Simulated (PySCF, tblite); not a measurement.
# C3H13AsSi2: geometry, infrared bands and NMR shifts

Wanted: the infrared bands and NMR shifts of C3H13AsSi2 (`C[Si@@H]([AsH2])CC[SiH3]`), by calculation.

The runs use tblite 0.8.0 and PySCF 2.14.0, with density-fitted response routines of our own; the level of theory stands in each step. All values are computed, except where a source is named. Atoms count from 0, in the outputs and in this text.

### 1 The starting structure

19 atoms, charge 0, multiplicity 1; geometry from: force field or distance geometry start.

Bonds of the start (Å): C0–Si1 1.88, Si1–As2 2.31, Si1–C3 1.87, C3–C4 1.52, C4–Si5 1.87, C0–H6 1.10, C0–H7 1.10, C0–H8 1.11, Si1–H9 1.48, As2–H10 1.57, As2–H11 1.55, C3–H12 1.11, C3–H13 1.12, C4–H14 1.10, C4–H15 1.11, Si5–H16 1.46, Si5–H17 1.47, Si5–H18 1.47.

### 2 Optimising the geometry with GFN2-xTB

What the job is given:

```
{"job": {"kind": "relax", "xc": "GFN2-xTB", "basis": "xTB"}, "charge": 0, "multiplicity": 1}
C      2.212100    -0.873300     0.370400
Si     1.264900     0.735700     0.586600
As     1.613100     2.089000    -1.250600
C     -0.561600     0.402400     0.823500
C     -1.158900    -0.319600    -0.372500
Si    -2.990700    -0.635000    -0.127800
H      3.291000    -0.653700     0.308500
H      1.881700    -1.360200    -0.561400
H      2.008600    -1.542000     1.234800
H      1.777300     1.415000     1.796600
H      1.355400     0.904300    -2.244000
H      3.143600     1.840700    -1.223500
H     -1.078300     1.368900     1.002000
H     -0.680000    -0.232600     1.738300
H     -0.658600    -1.286700    -0.535500
H     -1.039800     0.306600    -1.278600
H     -3.529800    -1.317000    -1.302400
H     -3.176700    -1.483300     1.064300
H     -3.683100     0.649700     0.069900
```

Started as:

```bash
$ OMP_NUM_THREADS=1 python probes_run.py task.json out
```

One launch serves the whole session: the jobs run in the order shown.

Log:

```text
step      E/eV     max force
  0    -513.02011    0.967
  1    -513.09785    0.596
  2    -513.14597    0.523
  3    -513.16781    0.383
  4    -513.18395    0.389
  5    -513.19089    0.284
  6    -513.19595    0.192
  7    -513.19824    0.104
  8    -513.19983    0.108
  9    -513.20120    0.114
 10    -513.20244    0.103
 11    -513.20330    0.068
 12    -513.20393    0.068
 13    -513.20452    0.065
 14    -513.20509    0.063
 15    -513.20562    0.070
 16    -513.20619    0.080
 17    -513.20682    0.076
 18    -513.20742    0.052
 19    -513.20788    0.040
 20    -513.20823    0.046
 21    -513.20859    0.069
 22    -513.20906    0.081
 23    -513.20959    0.066
 24    -513.21011    0.054
 25    -513.21057    0.050
 26    -513.21103    0.050
 27    -513.21150    0.063
 28    -513.21188    0.050
 29    -513.21213    0.042
 30    -513.21229    0.032
 31    -513.21246    0.042
 32    -513.21267    0.044
 33    -513.21291    0.048
 34    -513.21314    0.040
 35    -513.21332    0.032
 36    -513.21348    0.029
 37    -513.21364    0.029
 38    -513.21381    0.035
 39    -513.21399    0.039
 40    -513.21419    0.034
 41    -513.21448    0.041
 42    -513.21490    0.051
 43    -513.21540    0.062
 44    -513.21587    0.047
 45    -513.21627    0.043
 46    -513.21663    0.049
 47    -513.21702    0.054
 48    -513.21747    0.059
 49    -513.21796    0.049
 50    -513.21847    0.055
 51    -513.21894    0.049
 52    -513.21921    0.045
 53    -513.21939    0.052
 54    -513.21963    0.028
 55    -513.21980    0.026
 56    -513.21998    0.027
 57    -513.22017    0.033
 58    -513.22035    0.031
 59    -513.22054    0.029
 60    -513.22075    0.034
 61    -513.22099    0.032
 62    -513.22118    0.029
 63    -513.22130    0.025
 64    -513.22142    0.025
 65    -513.22155    0.031
 66    -513.22170    0.030
 67    -513.22184    0.033
 68    -513.22197    0.023
 69    -513.22207    0.028
 70    -513.22216    0.029
 71    -513.22226    0.034
 72    -513.22239    0.041
 73    -513.22257    0.033
 74    -513.22272    0.033
 75    -513.22283    0.021
 76    -513.22292    0.021
 77    -513.22300    0.022
 78    -513.22308    0.029
 79    -513.22316    0.023
 80    -513.22323    0.018
 81    -513.22329    0.019
 82    -513.22338    0.026
 83    -513.22346    0.027
 84    -513.22352    0.014
 85    -513.22354    0.014
 86    -513.22356    0.012
 87    -513.22360    0.022
 88    -513.22364    0.023
 89    -513.22369    0.016
 90    -513.22373    0.018
 91    -513.22378    0.019
 92    -513.22384    0.029
 93    -513.22392    0.031
 94    -513.22400    0.020
 95    -513.22406    0.021
 96    -513.22411    0.019
 97    -513.22418    0.026
 98    -513.22428    0.030
 99    -513.22436    0.022
100    -513.22441    0.013
101    -513.22444    0.011
102    -513.22446    0.011
103    -513.22448    0.016
104    -513.22451    0.016
105    -513.22453    0.010
106    -513.22454    0.009
```

The steps of the relaxation: (not every step is listed)

| step | energy from step 0 (eV) | largest force (eV/Å) |
| --- | --- | --- |
| 0 | 0.0000 | 0.9667 |
| 1 | -0.0777 | 0.5964 |
| 2 | -0.1259 | 0.5231 |
| 3 | -0.1477 | 0.3834 |
| 4 | -0.1638 | 0.3893 |
| 5 | -0.1708 | 0.2838 |
| 6 | -0.1758 | 0.1916 |
| 7 | -0.1781 | 0.1043 |
| 8 | -0.1797 | 0.1081 |
| 17 | -0.1867 | 0.0764 |
| 26 | -0.1909 | 0.0499 |
| 35 | -0.1932 | 0.0324 |
| 44 | -0.1958 | 0.0473 |
| 53 | -0.1993 | 0.0524 |
| 62 | -0.2011 | 0.0291 |
| 71 | -0.2021 | 0.0342 |
| 80 | -0.2031 | 0.0180 |
| 89 | -0.2036 | 0.0160 |
| 98 | -0.2042 | 0.0304 |
| 101 | -0.2043 | 0.0114 |
| 102 | -0.2043 | 0.0106 |
| 103 | -0.2044 | 0.0162 |
| 104 | -0.2044 | 0.0160 |
| 105 | -0.2044 | 0.0100 |
| 106 | -0.2044 | 0.0094 |

Close pairs (by a distance rule), those that changed most:

| bond | before (Å) | after (Å) | change (Å) |
| --- | --- | --- | --- |
| As2–H10 | 1.567 | 1.502 | -0.065 |
| As2–H11 | 1.551 | 1.499 | -0.052 |
| Si1–C3 | 1.872 | 1.915 | +0.043 |
| Si1–As2 | 2.308 | 2.344 | +0.036 |
| C0–Si1 | 1.880 | 1.910 | +0.031 |
| C3–H13 | 1.120 | 1.090 | -0.030 |
| C4–Si5 | 1.875 | 1.901 | +0.027 |
| C0–H8 | 1.112 | 1.086 | -0.026 |

The final coordinates are the input of the step that follows.

### 3 Vibrational analysis with GFN2-xTB

What the job is given:

```
{"job": {"kind": "ir", "xc": "GFN2-xTB", "basis": "xTB"}, "charge": 0, "multiplicity": 1}
C      2.305727    -0.910580     0.466088
Si     1.300612     0.712012     0.544574
As     1.421836     1.932874    -1.452859
C     -0.546272     0.309844     0.849300
C     -1.225483    -0.254211    -0.396823
Si    -3.081988    -0.573081    -0.137211
H      3.361702    -0.693632     0.326043
H      1.985013    -1.526430    -0.371018
H      2.206539    -1.502809     1.370774
H      1.794030     1.488374     1.704050
H      1.761059     0.704073    -2.247847
H      2.887195     2.189150    -1.268394
H     -1.059179     1.224902     1.153956
H     -0.656641    -0.394740     1.673860
H     -0.728319    -1.182060    -0.690004
H     -1.087421     0.447362    -1.230301
H     -3.651824    -1.161297    -1.351025
H     -3.249443    -1.496339     0.988255
H     -3.746947     0.695839     0.167268
```

Log:

```text
mode    cm-1     km/mol
  1      40.7      0.12
  2      51.2      0.15
  3      85.5      0.56
  4      91.9      0.15
  5     113.0      0.29
  6     128.7      0.12
  7     133.7      2.07
  8     169.8      2.50
  9     192.0      1.71
 10     286.6      7.54
 11     348.8      2.01
 12     510.5     32.62
 13     530.1     38.51
 14     576.5    145.59
 15     607.6    105.63
 16     632.5     35.74
 17     667.9     12.41
 18     680.4      7.29
 19     711.9     78.07
 20     750.0     14.10
 21     765.2    105.70
 22     780.8    221.52
 23     789.7    160.41
 24     794.6    538.63
 25     813.9    139.86
 26     822.9     49.55
 27     835.2     31.26
 28    1012.5    159.46
 29    1064.4     11.15
 30    1066.6     49.05
 31    1190.6     39.26
 32    1265.3      0.09
 33    1306.2      0.85
 34    1363.0      9.76
 35    1470.5      1.80
 36    1482.0      2.73
 37    1484.1      0.28
 38    1487.3      0.39
 39    1905.3    621.62
 40    1930.2    650.66
 41    2103.5    445.16
 42    2250.9    353.03
 43    2257.7    347.98
 44    2259.7    209.25
 45    2884.8     69.99
 46    2953.6     18.45
 47    2959.0     69.02
 48    2982.4     33.85
 49    3017.7     32.18
 50    3026.1     28.20
 51    3037.0     22.79
```

Which atoms move in the most intense modes:

| cm⁻¹ | km/mol | atoms |
| --- | --- | --- |
| 781 | 221.5 | H16 48 %, H18 27 % |
| 795 | 538.6 | H16 21 %, Si5 21 %, H17 18 %, H18 15 % |
| 1905 | 621.6 | H10 98 % |
| 1930 | 650.7 | H11 98 % |
| 2104 | 445.2 | H9 97 % |
| 2251 | 353.0 | H17 90 % |
| 2258 | 348.0 | H18 81 %, H16 12 % |
| 2260 | 209.2 | H16 84 %, H18 11 % |

### 4 Nuclear shieldings: PBE0/pcSseg-1

The job, as its differences from that of step 3:

```diff
@@ -1,2 +1,2 @@
-{"job": {"kind": "ir", "xc": "GFN2-xTB", "basis": "xTB"}, "charge": 0, "multiplicity": 1}
+{"job": {"kind": "nmr", "xc": "PBE0", "basis": "pcSseg-1"}, "charge": 0, "multiplicity": 1}
 C      2.305727    -0.910580     0.466088
```

With the program's defaults for keys left out, this is: GIAO PBE0/pcSseg-1 NMR shielding, non-relativistic, gas phase.

Log:

```text
coarse grid: 67832 points
cycle   1  E = -2936.0103364936  dE = -7.336e-01  |g| = 7.866e-01  |ddm| = 3.846e+00
cycle   2  E = -2935.9917277194  dE =  1.861e-02  |g| = 6.769e-01  |ddm| = 8.696e-01
cycle   3  E = -2936.0677260262  dE = -7.600e-02  |g| = 1.361e-01  |ddm| = 6.346e-01
cycle   4  E = -2936.0725555079  dE = -4.829e-03  |g| = 2.973e-02  |ddm| = 1.737e-01
cycle   5  E = -2936.0727563471  dE = -2.008e-04  |g| = 6.159e-03  |ddm| = 3.450e-02
cycle   6  E = -2936.0727659882  dE = -9.641e-06  |g| = 1.600e-03  |ddm| = 8.363e-03
final grid: 140392 points
cycle   7  E = -2936.0728224634  dE =  1.982e-07  |g| = 1.935e-03  |ddm| = 5.027e-03
cycle   8  E = -2936.0728217942  dE =  6.691e-07  |g| = 2.523e-03  |ddm| = 4.682e-03
cycle   9  E = -2936.0728235442  dE = -1.750e-06  |g| = 1.280e-04  |ddm| = 2.569e-03
cycle  10  E = -2936.0728235471  dE = -2.918e-09  |g| = 1.783e-05  |ddm| = 1.400e-04
cycle  11  E = -2936.0728235472  dE = -7.640e-11  |g| = 5.729e-06  |ddm| = 2.216e-05
converged SCF energy = -2936.0728235472

GIAO shielding tensors (ppm)
atom      isotropic    diamagn.    paramagn.     s11        s22        s33       span
  0 C      185.583     253.703     -68.120    173.895    181.859    200.995     27.101
  1 Si     359.957     880.605    -520.648    311.805    377.603    390.464     78.660
  2 As    1979.863    2879.222    -899.359   1850.704   1989.162   2099.725    249.021
  3 C      172.906     254.221     -81.316    167.723    173.814    177.180      9.457
  4 C      181.708     253.724     -72.016    172.125    183.124    189.876     17.751
  5 Si     415.013     879.588    -464.575    383.287    392.101    469.652     86.366
  6 H       31.279      29.377       1.902     26.238     29.252     38.346     12.108
  7 H       31.289      32.921      -1.632     27.271     30.260     36.336      9.064
  8 H       31.407      31.015       0.391     26.151     28.135     39.935     13.784
  9 H       26.796      29.449      -2.652     23.503     24.353     32.533      9.031
 10 H       30.193      31.057      -0.864     22.834     25.877     41.867     19.033
 11 H       30.072      29.468       0.604     23.041     24.053     43.123     20.082
 12 H       30.951      33.058      -2.107     26.095     29.946     36.812     10.717
 13 H       30.941      33.794      -2.853     25.792     29.934     37.096     11.304
 14 H       31.116      34.252      -3.136     25.418     31.700     36.231     10.813
 15 H       31.017      33.495      -2.478     23.736     32.237     37.078     13.342
 16 H       27.662      28.361      -0.699     23.874     25.360     33.752      9.878
 17 H       27.931      28.863      -0.931     24.371     26.296     33.126      8.755
 18 H       27.926      28.767      -0.840     24.436     26.392     32.950      8.515
```

Wall time 75 s (1 thread of Arm Neoverse N1, shared host); peak memory 1 GiB.

The references, computed at this level on geometries of the same kind, shield at (ppm): ¹H TMS 31.72, ¹³C TMS 186.9, ²⁹Si TMS 349.2, ⁷⁵As AsH3 1989. Their shielding less the atom's gives the shift. The references are single molecules in the gas phase. Shifts against hydride references such as AlH4− lie on their own scale. Atoms listed in one row are averaged.

| atoms | environment | σ (ppm) | δ (ppm) |
| --- | --- | --- | --- |
| C3 | sp3 CH2 bonded to Si | 172.9 | 14.0 |
| C4 | sp3 CH2 bonded to Si | 181.7 | 5.2 |
| C0 | methyl carbon bonded to Si | 185.6 | 1.3 |
| H9 | hydrogen on a silicon bonded to 2 C, As | 26.80 | 4.92 |
| H16, H17, H18 | hydrogen on a silicon bonded to C | 27.84 | 3.88 |
| H10, H11 | hydrogen on an arsenic bonded to Si | 30.13 | 1.58 |
| H13 | hydrogen on an sp3 CH2 bonded to Si | 30.94 | 0.78 |
| H12 | hydrogen on an sp3 CH2 bonded to Si | 30.95 | 0.77 |
| H15 | hydrogen on an sp3 CH2 bonded to Si | 31.02 | 0.70 |
| H14 | hydrogen on an sp3 CH2 bonded to Si | 31.12 | 0.60 |
| H6, H7, H8 | hydrogen on a methyl carbon bonded to Si | 31.32 | 0.39 |
| Si1 | silicon bonded to 2 C, As, H | 360.0 | -10.8 |
| Si5 | silicon bonded to C, 3 H | 415.0 | -65.9 |
| As2 | arsenic bonded to Si, 2 H | 1980 | 9 |

Charges from the same density, by scheme (e):

| atoms | Mulliken | IAO | Hirshfeld | ESP fit |
| --- | --- | --- | --- | --- |
| C0 | -0.61 | -0.71 | -0.21 | -0.71 |
| Si1 | 0.73 | 0.71 | 0.31 | 0.60 |
| As2 | -0.38 | -0.07 | 0.03 | -0.28 |
| C3 | -0.54 | -0.52 | -0.16 | -0.27 |
| C4 | -0.57 | -0.52 | -0.16 | -0.09 |
| Si5 | 0.51 | 0.60 | 0.31 | 0.31 |

Mayer bond orders: C0–Si1 0.96, Si1–As2 0.93, Si1–C3 0.89, C3–C4 1.03, C4–Si5 0.92.

### 5 Summary of results

| quantity | value |
| --- | --- |
| strongest single infrared mode (GFN2-xTB) | 1930 cm⁻¹, 651 km/mol |
| zero-point energy (GFN2-xTB) | 86.7 kcal/mol |
| ¹³C shifts against TMS (PBE0/pcSseg-1) | 14.0, 5.2, 1.3 ppm |
| ¹H shifts against TMS (PBE0/pcSseg-1, means over atoms taken as alike) | 4.92, 3.88, 1.58, 0.78, 0.77, 0.70, 0.60, 0.39 ppm |
| ²⁹Si shifts against TMS (PBE0/pcSseg-1) | -10.8, -65.9 ppm |
| ⁷⁵As shifts against AsH3 (PBE0/pcSseg-1) | 9 ppm |

What this shows: The optimisation took 106 steps and gained 0.204 eV; among the close pairs (by a distance rule), As2–H10 changed most, from 1.567 to 1.502 Å. All 51 modes are real, so the xTB geometry is a minimum. The strongest single mode, at 1930 cm⁻¹, moves mainly H11. GFN2-xTB is a fitted tight-binding method: band positions and strengths are rough. Its intensities can rank the bands wrongly. At PBE0/pcSseg-1: The largest span, 249 ppm, is at As2, where the paramagnetic term is -899 ppm. Spin-orbit coupling is left out, which matters for shieldings and couplings at and beside the heavy atoms.
